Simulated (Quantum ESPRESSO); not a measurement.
# Hf2Pd2Se2Br2O3 (Cm) in Quantum ESPRESSO: single point with PBE

Aim: the single point of Hf2Pd2Se2Br2O3 with PBE.

Program: Quantum ESPRESSO 7.5. These are calculated values, not measurements. Logs are shortened: lines on timing, memory, paths and dates and some standing lists are left out, and cuts for length are marked.

## Step 1: The structure

The structure is monoclinic, space group Cm (No. 8). Conventional cell: a = 15.354 Å, b = 3.419 Å, c = 13.208 Å, α = 90.00°, β = 107.63°, γ = 90.00°. Hf (site symmetry m) has 3 O at 1.97 to 2.13 Å as nearest neighbours. Around Hf (site symmetry m) lie 3 O at 1.87 to 2.09 Å. Pd (site symmetry m) has 2 O at 2.23 Å and 2 Se at 2.41 Å as nearest neighbours. Around Pd (site symmetry m) lie 4 Se at 2.42 to 2.60 Å. Around Se (site symmetry m) lie 2 Pd at 2.42 Å and 1 Hf at 2.76 Å. Around Se (site symmetry m) lie 4 Pd at 2.41 to 2.60 Å. Br (site symmetry m) has 3 Hf at 2.82 to 3.06 Å and 3 O at 3.21 to 3.22 Å as nearest neighbours. Br (site symmetry m) is surrounded by 2 Hf at 2.73 Å.

The cell was built by a generator and needn't be a form met in nature.

## Step 2: Single point, PBE

Contents of run.py:

```python
import numpy as np
from ase.calculators.espresso import Espresso, EspressoProfile
import spglib
from ase import Atoms
from ase.io import read

atoms = read('Hf2Pd2Se2Br2O3.cif')
cell, pos, num = spglib.standardize_cell((atoms.cell[:], atoms.get_scaled_positions(), atoms.numbers), to_primitive=True, symprec=1e-4)
atoms = Atoms(numbers=num, cell=cell, scaled_positions=pos, pbc=True)

input_data = {
    'control': {'calculation': 'scf', 'prefix': 'pwscf', 'outdir': './tmp', 'tprnfor': True, 'tstress': True, 'disk_io': 'nowf'},
    'system': {'ecutwfc': 60.0, 'ecutrho': 440.0, 'nbnd': 67, 'occupations': 'smearing', 'smearing': 'fd', 'degauss': 0.00367493},
    'electrons': {'conv_thr': 2.2e-09, 'electron_maxstep': 120, 'mixing_beta': 0.5},
}
pseudopotentials = {'Hf': 'Hf-sp.oncvpsp.upf', 'Se': 'Se_pbe_v1.uspp.F.UPF', 'Pd': 'Pd_ONCV_PBE-1.0.oncvpsp.upf', 'O': 'O.pbe-n-kjpaw_psl.0.1.UPF', 'Br': 'br_pbe_v1.4.uspp.F.UPF'}
profile = EspressoProfile(command='mpirun -n 4 pw.x -nk 2', pseudo_dir='pseudo')
dft = Espresso(profile=profile, input_data=input_data, pseudopotentials=pseudopotentials, kpts=(8, 8, 2), koffset=(0, 0, 0))
atoms.calc = dft

print(f'energy {atoms.get_potential_energy():.8f} eV')
print('forces (eV/A)')
print(np.round(atoms.get_forces(), 6))
print('stress (eV/A^3, Voigt)')
print(np.round(atoms.get_stress(), 8))
print(f'Fermi level {dft.get_fermi_level():.4f} eV')
```

Contents of Hf2Pd2Se2Br2O3.cif:

```cif
data_Hf2Pd2Se2Br2O3
_cell_length_a 15.35445493
_cell_length_b 3.41942000
_cell_length_c 13.20762642
_cell_angle_alpha 90.00000000
_cell_angle_beta 107.62649592
_cell_angle_gamma 90.00000000
_space_group_name_H-M_alt 'Cm'
_space_group_name_Hall 'C -2y'
_space_group_IT_number 8
loop_
_space_group_symop_operation_xyz
'x,y,z'
'x,-y,z'
'x+1/2,y+1/2,z'
'x+1/2,-y+1/2,z'
loop_
_atom_site_label
_atom_site_type_symbol
_atom_site_symmetry_multiplicity
_atom_site_Wyckoff_symbol
_atom_site_fract_x
_atom_site_fract_y
_atom_site_fract_z
_atom_site_occupancy
Hf1 Hf 2 a 0.0548600000 0.0000000000 0.9385600000 1
Hf2 Hf 2 a 0.3937200000 0.0000000000 0.7169100000 1
Pd1 Pd 2 a 0.3208000000 0.5000000000 0.4903600000 1
Pd2 Pd 2 a 0.1771400000 0.5000000000 0.2569300000 1
Se1 Se 2 a 0.0776800000 0.0000000000 0.1543400000 1
Se2 Se 2 a 0.2100900000 0.0000000000 0.4120000000 1
Br1 Br 2 a 0.4135500000 0.0000000000 0.9548000000 1
Br2 Br 2 a 0.2539600000 0.5000000000 0.7134900000 1
O1 O 2 a 0.4029900000 0.0000000000 0.5787300000 1
O2 O 2 a 0.1144600000 0.5000000000 0.9269800000 1
O3 O 2 a 0.4690600000 0.5000000000 0.7783100000 1
```

Potentials or basis: SSSP 1.3 efficiency PBE.

Launch:

```
> OMP_NUM_THREADS=1 python run.py
```

Standard output:

```text
energy -14133.55913004 eV
forces (eV/A)
[[ 0.113993  0.       -0.075318]
 [ 0.143845 -0.       -0.159672]
 [ 0.005617  0.       -0.01081 ]
 [ 0.02877  -0.        0.006099]
 [-0.017801 -0.       -0.003785]
 [-0.017301 -0.        0.00412 ]
 [ 0.006007  0.       -0.008474]
 [ 0.002056  0.        0.002817]
 [-0.079676 -0.        0.200926]
 [-0.135046  0.        0.022258]
 [-0.050461  0.        0.021839]]
stress (eV/A^3, Voigt)
[ 1.24135e-03  2.06861e-03  2.08789e-03 -0.00000e+00 -9.82400e-05
  0.00000e+00]
Fermi level 4.0363 eV
```

espresso.pwi:

```text
&CONTROL
   calculation      = 'scf'
   tstress          = .true.
   tprnfor          = .true.
   outdir           = './tmp'
   prefix           = 'pwscf'
   disk_io          = 'nowf'
   pseudo_dir       = 'pseudo'
/
&SYSTEM
   nbnd             = 67
   ecutwfc          = 60.0
   ecutrho          = 440.0
   occupations      = 'smearing'
   degauss          = 0.00367493
   smearing         = 'fd'
   ntyp             = 5
   nat              = 11
   ibrav            = 0
/
&ELECTRONS
   electron_maxstep = 120
   conv_thr         = 2.2e-09
   mixing_beta      = 0.5
/
&IONS
/
&CELL
/
&FCP
/
&RISM
/
ATOMIC_SPECIES
Hf 178.49 Hf-sp.oncvpsp.upf
Pd 106.42 Pd_ONCV_PBE-1.0.oncvpsp.upf
Se 78.971 Se_pbe_v1.uspp.F.UPF
Br 79.904 br_pbe_v1.4.uspp.F.UPF
O 15.999 O.pbe-n-kjpaw_psl.0.1.UPF

K_POINTS automatic
8 8 2  0 0 0

CELL_PARAMETERS angstrom
7.67722746500000 -1.70971000000000 0.00000000000000
7.67722746500000 1.70971000000000 0.00000000000000
-3.99940997936136 0.00000000000000 12.58753810191917

ATOMIC_POSITIONS angstrom
Hf -2.9113408328 -0.0000000000 11.8141597609  
Hf 3.1781389867 -0.0000000000 9.0241319406  
Pd 10.6417859291 0.0000000000 6.1724251837  
Pd 9.3695472053 0.0000000000 3.2341161645  
Se 0.5754651227 0.0000000000 1.9427606307  
Se 1.5780605247 -0.0000000000 5.1860656980  
Br 2.5311981880 0.0000000000 12.0185813797  
Br 8.7231058128 -0.0000000000 8.9810825603  
O 3.8731132549 0.0000000000 7.2847859257  
O 5.7273253136 -0.0000000000 11.6683960697  
O 11.7666073134 0.0000000000 9.7970067801
```

espresso.pwo:

```text
This program is part of the open-source Quantum ESPRESSO suite
     for quantum simulation of materials; please cite
         "P. Giannozzi et al., J. Phys.:Condens. Matter 21 395502 (2009);
         "P. Giannozzi et al., J. Phys.:Condens. Matter 29 465901 (2017);
         "P. Giannozzi et al., J. Chem. Phys. 152 154105 (2020);
     in publications or presentations arising from this work. More details at

Warning: card &CELL ignored
Warning: card &FCP ignored
Warning: card &RISM ignored

     file O.pbe-n-kjpaw_psl.0.1.UPF: wavefunction(s)  2P renormalized
     Message from routine setup:
     using ibrav=0 with symmetry is DISCOURAGED, use correct ibrav instead

     K-points division:     npool     =       2
     Subspace diagonalization in iterative solution of the eigenvalue problem:
     a serial algorithm will be used

     --------------------
     sticks:   dense  smooth     PW     G-vecs:    dense   smooth      PW
     Min        1642     892    273               173798    69998   12010
     Max        1643     893    274               173803    69999   12017
     Sum        3285    1785    547               347601   139997   24027

     Using Slab Decomposition

     bravais-lattice index     =            0
     lattice parameter (alat)  =      14.8633  a.u.
     unit-cell volume          =    2229.9455 (a.u.)^3
     number of atoms/cell      =           11
     number of atomic types    =            5
     number of electrons       =       104.00
     number of Kohn-Sham states=           67
     kinetic-energy cutoff     =      60.0000  Ry
     charge density cutoff     =     440.0000  Ry
     scf convergence threshold =      2.2E-09
     mixing beta               =       0.5000
     number of iterations used =            8  plain     mixing
     Exchange-correlation= SLA  PW   PBX  PBC
                           (   1   4   3   4   0   0   0)
[... 760 lines left out ...]
    -2.2024  -1.7154  -1.5691  -1.2283  -1.1139  -0.7572  -0.6498  -0.3480
    -0.3121  -0.1223  -0.0352   0.1049   0.2254   0.2879   0.4565   0.7652
     0.9269   1.0417   1.1983   1.4796   1.9073   2.1698   2.2787   2.6246
     2.8299   3.0015   3.2707   3.5534   4.5168   4.9805   5.8516   6.4105
     6.7623   7.1837   7.4634   7.7500   8.1782   8.2475   8.5155   9.0072
     9.2106   9.3510   9.8424

          k =-0.5122 0.0000-0.1628 ( 17434 PWs)   bands (ev):

   -80.1335 -80.0866 -59.0522 -59.0201 -46.0929 -46.0722 -46.0680 -46.0311
   -45.4280 -45.3318 -27.9017 -27.8113 -27.7744 -27.6851 -27.6289 -27.5977
   -15.4260 -14.6467 -13.9212 -11.7907 -11.6132  -9.5512  -8.9049  -2.7499
    -1.7938  -1.7595  -1.6545  -1.4209  -1.2375  -1.0324  -0.9222  -0.3847
    -0.1475   0.1019   0.1433   0.2157   0.4641   0.5784   0.9056   1.0995
     1.3445   1.3483   1.5559   1.9872   2.0194   2.1443   2.2521   2.6386
     2.6971   3.0090   3.3519   3.4766   4.8915   5.7685   6.1669   6.6972
     6.9794   7.0279   7.1810   7.7043   7.7416   8.0017   8.1794   8.3791
     9.0394   9.2263   9.5405

          k =-0.5122 0.0000-0.4752 ( 17424 PWs)   bands (ev):

   -80.1335 -80.0866 -59.0522 -59.0201 -46.0929 -46.0722 -46.0680 -46.0311
   -45.4280 -45.3318 -27.9017 -27.8113 -27.7744 -27.6851 -27.6289 -27.5977
   -15.4260 -14.6467 -13.9212 -11.7908 -11.6129  -9.5535  -8.9022  -2.7548
    -1.8725  -1.7934  -1.6262  -1.3256  -1.2372  -1.0342  -0.8380  -0.3458
    -0.1760   0.1056   0.1351   0.2224   0.3245   0.5811   0.9032   0.9942
     1.3325   1.4027   1.5652   2.0323   2.0592   2.1380   2.3156   2.6236
     2.6374   3.0133   3.3308   3.5550   4.8747   5.7793   6.2306   6.6626
     6.9462   7.0296   7.1915   7.5284   7.7394   7.7974   8.4071   8.4906
     8.7792   9.5382   9.5439

     the Fermi energy is     4.0363 ev

!    total energy              =   -1038.79752679 Ry
     estimated scf accuracy    <          4.3E-10 Ry
     smearing contrib. (-TS)   =      -0.00001067 Ry
     internal energy E=F+TS    =   -1038.79751612 Ry

     The total energy is F=E-TS. E is the sum of the following terms:
     one-electron contribution =    -995.73733322 Ry
     hartree contribution      =     518.65011755 Ry
     xc contribution           =    -240.64135857 Ry
     ewald contribution        =    -292.51728068 Ry
     one-center paw contrib.   =     -28.55166122 Ry

     convergence has been achieved in  18 iterations

     Forces acting on atoms (cartesian axes, Ry/au):

     atom    1 type  1   force =     0.00443361    0.00000000   -0.00292939
     atom    2 type  1   force =     0.00559468   -0.00000000   -0.00621025
     atom    3 type  2   force =     0.00021846    0.00000000   -0.00042046
     atom    4 type  2   force =     0.00111896   -0.00000000    0.00023722
     atom    5 type  3   force =    -0.00069235   -0.00000000   -0.00014723
     atom    6 type  3   force =    -0.00067292   -0.00000000    0.00016025
     atom    7 type  4   force =     0.00023362    0.00000000   -0.00032958
     atom    8 type  4   force =     0.00007995    0.00000000    0.00010955
     atom    9 type  5   force =    -0.00309892   -0.00000000    0.00781477
     atom   10 type  5   force =    -0.00525247    0.00000000    0.00086571
     atom   11 type  5   force =    -0.00196263    0.00000000    0.00084941

     Total force =     0.014296     Total SCF correction =     0.000105

     Computing stress (Cartesian axis) and pressure

          total   stress  (Ry/bohr**3)                   (kbar)     P=       -2.88
  -0.00001352  -0.00000000   0.00000107           -1.99       -0.00        0.16
   0.00000000  -0.00002253   0.00000000            0.00       -3.31        0.00
   0.00000107   0.00000000  -0.00002274            0.16        0.00       -3.34

=------------------------------------------------------------------------------=
   JOB DONE.
=------------------------------------------------------------------------------=
```

It took 20 min on 4 MPI ranks of Intel Xeon Platinum 8488C (Sapphire Rapids), shared host; peak memory 2.7 GiB.

What came out:

* Free energy: -14133.5604 eV
* Pressure: -0.3 GPa
* Largest force: 0.216 eV/Å
* Band gap on the k mesh: 0.82 eV, indirect (least direct gap 0.86 eV)

Forces in eV/Å, atoms in the order of the input:
```
Hf   0.114  0.000 -0.075
Hf   0.144  0.000 -0.160
Pd   0.006  0.000 -0.011
Pd   0.029  0.000  0.006
Se  -0.018  0.000 -0.004
Se  -0.017  0.000  0.004
Br   0.006  0.000 -0.008
Br   0.002  0.000  0.003
O   -0.080  0.000  0.201
O   -0.135  0.000  0.022
O   -0.050  0.000  0.022
```

Levels at points of the mesh, in eV from the valence-band top:
```
              k point  band 50  band 51  band 52  band 53  band 54  band 55
   (0.00, 0.00, 0.00)    -0.60    -0.29    -0.07     1.24     2.14     2.60
  (0.00, 0.00, -0.50)    -0.61    -0.27    -0.17     1.26     2.13     2.54
  (0.00, -0.50, 0.00)    -0.80    -0.59    -0.42     1.34     1.87     2.79
 (0.00, -0.50, -0.50)    -0.80    -0.60    -0.42     1.34     1.88     2.77
 (-0.50, -0.50, 0.00)    -0.62    -0.28    -0.15     1.26     2.14     2.54
(-0.50, -0.50, -0.50)    -0.62    -0.30    -0.07     1.24     2.15     2.60
```

Caveat: spin-orbit coupling is left out, which moves the levels of the heavy elements. A hybrid or GW would open this gap; PBE tends to underestimate it.
